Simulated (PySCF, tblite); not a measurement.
# C6H13BrSi: geometry, infrared bands and NMR shifts

What infrared bands and NMR shifts should C6H13BrSi (`C[SiH2]/C(C)=C(/C)CBr`) show?

Programs: tblite 0.8.0 and PySCF 2.14.0, with density-fitted response routines of our own. Each step states its level of theory. These are calculated values for one molecule in the gas phase, unless marked as measured. Atoms count from 0, in the outputs and in this text.

### 1 Starting geometry

21 atoms, charge 0, multiplicity 1; geometry from: force field or distance geometry start.

Bonds of the start (Å): C0–Si1 1.87, Si1–C2 1.89, C2–C3 1.53, C2–C4 1.37, C4–C5 1.52, C4–C6 1.51, C6–Br7 1.96, C0–H8 1.10, C0–H9 1.08, C0–H10 1.10, Si1–H11 1.47, Si1–H12 1.47, C3–H13 1.09, C3–H14 1.10, C3–H15 1.10, C5–H16 1.10, C5–H17 1.09, C5–H18 1.09, C6–H19 1.09, C6–H20 1.08.

### 2 Geometry optimisation with GFN2-xTB

Job settings and geometry (Å):

```
{"job": {"kind": "relax", "xc": "GFN2-xTB", "basis": "xTB"}, "charge": 0, "multiplicity": 1}
C      2.657400    -0.460500     0.787300
Si     1.721800     0.050800    -0.743300
C     -0.046400     0.555300    -0.308500
C     -0.166800     2.070300    -0.156800
C     -1.095100    -0.305200    -0.129500
C     -2.509500     0.177900     0.140000
C     -1.008600    -1.808600    -0.249100
Br    -0.985500    -2.566900     1.552800
H      2.675800     0.348900     1.525100
H      3.680300    -0.719600     0.553900
H      2.186000    -1.330800     1.261800
H      2.398000     1.197200    -1.376500
H      1.685400    -1.063700    -1.707400
H     -0.209100     2.550000    -1.130700
H     -1.051200     2.372100     0.426100
H      0.685200     2.475000     0.415800
H     -2.714400     0.145600     1.219100
H     -2.688300     1.189300    -0.216500
H     -3.239400    -0.447100    -0.367100
H     -1.868000    -2.232600    -0.760800
H     -0.116600    -2.180500    -0.735900
```

Launch:

```sh
$ OMP_NUM_THREADS=1 python probes_run.py task.json out
```

One launch serves the whole session: the jobs run in the order shown.

Standard output:

```text
step      E/eV     max force
  0    -687.26149    1.447
  1    -687.31869    0.817
  2    -687.34413    0.355
  3    -687.36666    0.292
  4    -687.37655    0.254
  5    -687.38256    0.211
  6    -687.38770    0.163
  7    -687.39179    0.144
  8    -687.39483    0.149
  9    -687.39717    0.107
 10    -687.39912    0.113
 11    -687.40053    0.094
 12    -687.40150    0.071
 13    -687.40223    0.067
 14    -687.40291    0.058
 15    -687.40357    0.060
 16    -687.40412    0.049
 17    -687.40452    0.039
 18    -687.40476    0.038
 19    -687.40493    0.036
 20    -687.40508    0.031
 21    -687.40527    0.032
 22    -687.40551    0.045
 23    -687.40575    0.045
 24    -687.40595    0.027
 25    -687.40610    0.028
 26    -687.40625    0.031
 27    -687.40643    0.038
 28    -687.40662    0.032
 29    -687.40681    0.030
 30    -687.40700    0.040
 31    -687.40726    0.050
 32    -687.40759    0.049
 33    -687.40794    0.039
 34    -687.40825    0.046
 35    -687.40853    0.045
 36    -687.40886    0.042
 37    -687.40925    0.044
 38    -687.40966    0.046
 39    -687.41010    0.049
 40    -687.41059    0.064
 41    -687.41114    0.071
 42    -687.41166    0.053
 43    -687.41205    0.044
 44    -687.41235    0.043
 45    -687.41266    0.047
 46    -687.41301    0.055
 47    -687.41336    0.054
 48    -687.41372    0.051
 49    -687.41416    0.052
 50    -687.41469    0.072
 51    -687.41526    0.067
 52    -687.41569    0.073
 53    -687.41599    0.067
 54    -687.41633    0.042
 55    -687.41669    0.030
 56    -687.41695    0.032
 57    -687.41729    0.047
 58    -687.41760    0.052
 59    -687.41799    0.046
 60    -687.41842    0.039
 61    -687.41887    0.051
 62    -687.41932    0.049
 63    -687.41973    0.055
 64    -687.42007    0.045
 65    -687.42053    0.041
 66    -687.42121    0.067
 67    -687.42177    0.067
 68    -687.42299    0.085
 69    -687.42427    0.073
 70    -687.42512    0.126
 71    -687.42571    0.093
 72    -687.42669    0.065
 73    -687.42775    0.081
 74    -687.42853    0.078
 75    -687.42922    0.075
 76    -687.42989    0.059
 77    -687.43061    0.095
 78    -687.43138    0.069
 79    -687.43200    0.060
 80    -687.43271    0.050
 81    -687.43332    0.052
 82    -687.43370    0.045
 83    -687.43427    0.041
 84    -687.43469    0.037
 85    -687.43509    0.039
 86    -687.43546    0.039
 87    -687.43575    0.049
 88    -687.43609    0.031
 89    -687.43638    0.025
 90    -687.43666    0.031
 91    -687.43687    0.034
 92    -687.43712    0.032
 93    -687.43738    0.035
 94    -687.43771    0.039
 95    -687.43806    0.043
 96    -687.43837    0.040
 97    -687.43862    0.033
 98    -687.43883    0.035
 99    -687.43906    0.044
100    -687.43933    0.041
101    -687.43967    0.026
102    -687.43981    0.024
103    -687.43994    0.022
104    -687.44005    0.023
105    -687.44015    0.022
106    -687.44024    0.023
107    -687.44033    0.022
108    -687.44042    0.021
109    -687.44051    0.025
110    -687.44060    0.019
111    -687.44067    0.021
112    -687.44073    0.019
113    -687.44079    0.016
114    -687.44084    0.016
115    -687.44088    0.012
116    -687.44091    0.013
117    -687.44095    0.016
118    -687.44100    0.015
119    -687.44104    0.014
120    -687.44107    0.012
121    -687.44109    0.011
122    -687.44112    0.010
```

Relaxation path: (not every step is listed)

```tsv
step	energy from step 0 (eV)	largest force (eV/Å)
0	0.0000	1.4472
1	-0.0572	0.8167
2	-0.0826	0.3552
3	-0.1052	0.2919
4	-0.1151	0.2544
5	-0.1211	0.2106
6	-0.1262	0.1634
7	-0.1303	0.1444
8	-0.1333	0.1487
18	-0.1433	0.0382
28	-0.1451	0.0318
38	-0.1482	0.0460
48	-0.1522	0.0512
58	-0.1561	0.0524
68	-0.1615	0.0848
78	-0.1699	0.0691
88	-0.1746	0.0309
98	-0.1773	0.0347
108	-0.1789	0.0211
117	-0.1795	0.0158
118	-0.1795	0.0153
119	-0.1796	0.0142
120	-0.1796	0.0116
121	-0.1796	0.0112
122	-0.1796	0.0102
```

Close pairs (by a distance rule), those that changed most:

```tsv
bond	before (Å)	after (Å)	change (Å)
C0–Si1	1.865	1.898	+0.033
C2–C4	1.368	1.340	-0.028
C6–Br7	1.955	1.982	+0.027
C4–C6	1.511	1.486	-0.025
C2–C3	1.527	1.503	-0.024
C3–H15	1.103	1.086	-0.018
C4–C5	1.519	1.503	-0.015
C0–H10	1.098	1.086	-0.012
```

The next job starts from the end point, and lists it.

### 3 Harmonic vibrations with GFN2-xTB

Job settings and geometry (Å):

```
{"job": {"kind": "ir", "xc": "GFN2-xTB", "basis": "xTB"}, "charge": 0, "multiplicity": 1}
C      2.539425    -0.660721     0.863974
Si     1.766136     0.085869    -0.700529
C     -0.024051     0.606277    -0.348736
C     -0.282461     2.079824    -0.200466
C     -1.049725    -0.243060    -0.200170
C     -2.439169     0.221996     0.136308
C     -0.893796    -1.716767    -0.308326
Br    -0.953920    -2.551824     1.488104
H      2.549934     0.058889     1.678061
H      3.565774    -0.964750     0.681226
H      1.995779    -1.533539     1.213527
H      2.505785     1.287654    -1.104095
H      1.825225    -0.876509    -1.814577
H     -1.048791     2.411484    -0.901582
H     -0.641362     2.303833     0.804514
H      0.617692     2.660221    -0.379311
H     -2.441457     0.768667     1.079964
H     -2.817024     0.895843    -0.633089
H     -3.124645    -0.617032     0.228468
H     -1.717269    -2.179015    -0.852244
H      0.059003    -2.020396    -0.731494
```

Standard output:

```text
mode    cm-1     km/mol
  1      44.6      0.88
  2      46.2      1.81
  3      67.5      0.37
  4      95.4      0.27
  5     107.5      0.22
  6     119.6      1.15
  7     160.9      1.83
  8     168.2      1.00
  9     222.8      0.08
 10     323.1      0.90
 11     339.9     17.80
 12     390.5      2.76
 13     407.4      7.74
 14     475.3     35.33
 15     483.8     30.99
 16     576.2     20.27
 17     611.4     16.66
 18     632.8      7.39
 19     686.3    126.25
 20     759.0    101.71
 21     811.4    115.75
 22     826.6     79.46
 23     845.0    294.17
 24     874.8      9.45
 25     895.4     41.22
 26    1000.6      0.83
 27    1019.0     14.31
 28    1027.7      2.89
 29    1077.9      1.15
 30    1146.2      3.56
 31    1157.7      8.21
 32    1211.8     43.30
 33    1243.5     18.21
 34    1374.4      8.27
 35    1402.9      1.36
 36    1410.7     20.69
 37    1431.2      1.45
 38    1475.4      1.83
 39    1480.2      1.13
 40    1483.7      4.63
 41    1484.8      0.54
 42    1492.9      1.99
 43    1494.9      6.58
 44    1655.4     30.61
 45    2168.3    348.53
 46    2222.3    354.94
 47    2982.8     32.43
 48    2983.9     16.48
 49    2990.2      4.72
 50    2998.9     12.01
 51    3005.4     18.26
 52    3034.4     19.71
 53    3035.1     10.20
 54    3040.2     33.42
 55    3042.1     27.69
 56    3043.9      4.84
 57    3050.9     25.33
```

Which atoms move in the most intense modes:

```tsv
cm⁻¹	km/mol	atoms
686	126.2	H11 45 %, H12 29 %, C0 10 %, H9 10 %
759	101.7	C0 41 %, Si1 36 %
811	115.8	H12 37 %, H11 32 %, H9 15 %
827	79.5	H8 37 %, H10 30 %, C0 17 %
845	294.2	H9 25 %, H11 18 %, H12 18 %, H10 11 %
1212	43.3	H20 47 %, H19 36 %, C6 14 %
2168	348.5	H12 95 %
2222	354.9	H11 95 %
```

### 4 NMR shieldings: PBE0/pcSseg-1

Same as in step 3 but for these lines:

```diff
@@ -1,2 +1,2 @@
-{"job": {"kind": "ir", "xc": "GFN2-xTB", "basis": "xTB"}, "charge": 0, "multiplicity": 1}
+{"job": {"kind": "nmr", "xc": "PBE0", "basis": "pcSseg-1"}, "charge": 0, "multiplicity": 1}
 C      2.539425    -0.660721     0.863974
```

Method: GIAO PBE0/pcSseg-1 NMR shielding, non-relativistic, gas phase.

Standard output:

```text
coarse grid: 76960 points
cycle   1  E = -3099.0125934870  dE = -6.219e-01  |g| = 8.097e-01  |ddm| = 4.140e+00
cycle   2  E = -3098.9995543423  dE =  1.304e-02  |g| = 6.112e-01  |ddm| = 9.253e-01
cycle   3  E = -3099.0668249096  dE = -6.727e-02  |g| = 1.957e-01  |ddm| = 6.929e-01
cycle   4  E = -3099.0755755609  dE = -8.751e-03  |g| = 7.455e-02  |ddm| = 2.440e-01
cycle   5  E = -3099.0768983569  dE = -1.323e-03  |g| = 1.531e-02  |ddm| = 7.722e-02
cycle   6  E = -3099.0769542867  dE = -5.593e-05  |g| = 2.908e-03  |ddm| = 1.704e-02
cycle   7  E = -3099.0769562080  dE = -1.921e-06  |g| = 1.174e-03  |ddm| = 4.816e-03
final grid: 162088 points
cycle   8  E = -3099.0769739043  dE =  1.632e-07  |g| = 1.637e-03  |ddm| = 4.549e-03
cycle   9  E = -3099.0769730963  dE =  8.080e-07  |g| = 2.392e-03  |ddm| = 4.546e-03
cycle  10  E = -3099.0769745897  dE = -1.493e-06  |g| = 1.815e-04  |ddm| = 2.748e-03
cycle  11  E = -3099.0769745980  dE = -8.259e-09  |g| = 2.899e-05  |ddm| = 1.767e-04
cycle  12  E = -3099.0769745982  dE = -2.065e-10  |g| = 1.199e-05  |ddm| = 4.496e-05
converged SCF energy = -3099.0769745982

GIAO shielding tensors (ppm)
atom      isotropic    diamagn.    paramagn.     s11        s22        s33       span
  0 C      192.648     253.127     -60.479    187.666    188.604    201.673     14.007
  1 Si     391.350     882.703    -491.353    347.991    402.942    423.117     75.126
  2 C       43.851     261.640    -217.789    -58.800     25.863    164.488    223.288
  3 C      163.143     248.007     -84.864    152.710    155.696    181.023     28.313
  4 C       31.764     261.186    -229.422    -91.858     37.278    149.873    241.731
  5 C      164.878     247.448     -82.570    154.033    159.920    180.682     26.649
  6 C      133.488     248.284    -114.796    110.597    141.747    148.121     37.524
  7 Br    2187.294    3124.670    -937.376   1584.386   1959.578   3017.919   1433.532
  8 H       31.471      31.355       0.116     27.645     28.913     37.856     10.211
  9 H       31.707      28.248       3.459     26.976     27.704     40.441     13.465
 10 H       30.866      32.145      -1.279     24.263     29.552     38.784     14.521
 11 H       27.464      30.528      -3.064     23.672     26.232     32.487      8.814
 12 H       26.890      30.686      -3.796     23.639     25.789     31.244      7.605
 13 H       29.816      30.458      -0.642     25.357     28.414     35.678     10.321
 14 H       29.862      31.098      -1.236     26.064     28.522     34.999      8.935
 15 H       29.663      30.806      -1.143     24.457     29.835     34.697     10.240
 16 H       29.727      30.268      -0.541     26.903     27.532     34.745      7.842
 17 H       29.778      29.862      -0.084     25.217     28.133     35.983     10.766
 18 H       29.793      30.036      -0.243     24.668     30.972     33.740      9.071
 19 H       27.558      30.788      -3.230     22.307     26.300     34.069     11.762
 20 H       27.394      32.490      -5.097     23.008     25.478     33.695     10.688
```

Wall time 51 s (1 thread of Arm Neoverse V2, shared host); peak memory 1.1 GiB.

The references, computed at this level on geometries of the same kind, shield at (ppm): 1H TMS 31.72, 13C TMS 186.9, 29Si TMS 349.2, 79Br HBr 2622. Their shielding less the atom's gives the shift. The references are single molecules in the gas phase. Atoms listed in one row are averaged.

```tsv
atoms	environment	σ (ppm)	δ (ppm)	δ scaled to CDCl3
C4	fully substituted alkene carbon	31.8	155.2	149.5
C2	fully substituted alkene carbon	43.9	143.1	137.7
C6	allylic sp3 CH2 bonded to Br	133.5	53.4	35.4
C3	allylic methyl carbon	163.1	23.8	21.3
C5	allylic methyl carbon	164.9	22.0	19.6
C0	methyl carbon bonded to Si	192.6	-5.7	-7.5
H11, H12	hydrogen on a silicon bonded to 2 C	27.18	4.54	–
H19, H20	hydrogen on an allylic sp3 CH2 bonded to Br	27.48	4.24	4.10
H16, H17, H18	hydrogen on an allylic methyl carbon	29.77	1.95	1.94
H13, H14, H15	hydrogen on an allylic methyl carbon	29.78	1.94	1.93
H8, H9, H10	hydrogen on a methyl carbon bonded to Si	31.35	0.37	0.45
Si1	silicon bonded to 2 C, 2 H	391.3	-42.2	–
Br7	bromine bonded to C	2187	435	–
```

The scaled column applies a straight-line fit of computed shieldings to shifts measured in CDCl3, with any fitted terms for Cl, Br or S neighbours (root-mean-square error 0.16 ppm for H, 1.9 ppm for C).

The run also stored atomic charges by several schemes (e):

```tsv
atoms	Mulliken	IAO	Hirshfeld	ESP fit
C0	-0.62	-0.71	-0.21	-0.49
Si1	0.67	0.74	0.34	0.57
C2	-0.47	-0.26	-0.09	-0.13
C3	-0.20	-0.42	-0.12	-0.54
C4	-0.26	0.02	0.00	0.46
C5	-0.15	-0.43	-0.12	-0.65
C6	-0.16	-0.28	-0.04	-1.04
Br7	-0.18	-0.10	-0.06	-0.03
```

Mayer bond orders: C0–Si1 0.97, Si1–C2 0.85, C2–C3 1.10, C2–C4 1.79, C4–C5 1.08, C4–C6 1.08, C6–Br7 0.98.

### 5 What came out

| quantity | value |
| --- | --- |
| strongest single infrared mode (GFN2-xTB) | 2222 cm⁻¹, 355 km/mol |
| zero-point energy (GFN2-xTB) | 105.3 kcal/mol |
| 13C shifts against TMS (PBE0/pcSseg-1) | 155.2, 143.1, 53.4, 23.8, 22.0, -5.7 ppm |
| 1H shifts against TMS (PBE0/pcSseg-1, means over atoms taken as alike) | 4.54, 4.24, 1.95, 1.94, 0.37 ppm |
| 29Si shifts against TMS (PBE0/pcSseg-1) | -42.2 ppm |
| 79Br shifts against HBr (PBE0/pcSseg-1) | 435 ppm |

In words: The optimisation took 122 steps and gained 0.180 eV; among the close pairs (by a distance rule), C0–Si1 changed most, from 1.865 to 1.898 Å. No mode is imaginary among the 57: a minimum at this level. The strongest single mode, at 2222 cm⁻¹, moves mainly H11. Unscaled tight-binding wavenumbers are off by several per cent, some by more. Its intensities can rank the bands wrongly. C6 stands next to heavy halogen, whose spin-orbit shielding this run leaves out, so the computed shift lies too far downfield, most of all for carbon beside Br or I. At PBE0/pcSseg-1: The largest span, 1434 ppm, is at Br7, where the paramagnetic term is -937 ppm. Spin-orbit coupling is left out, which matters for shieldings and couplings at and beside the heavy atoms.
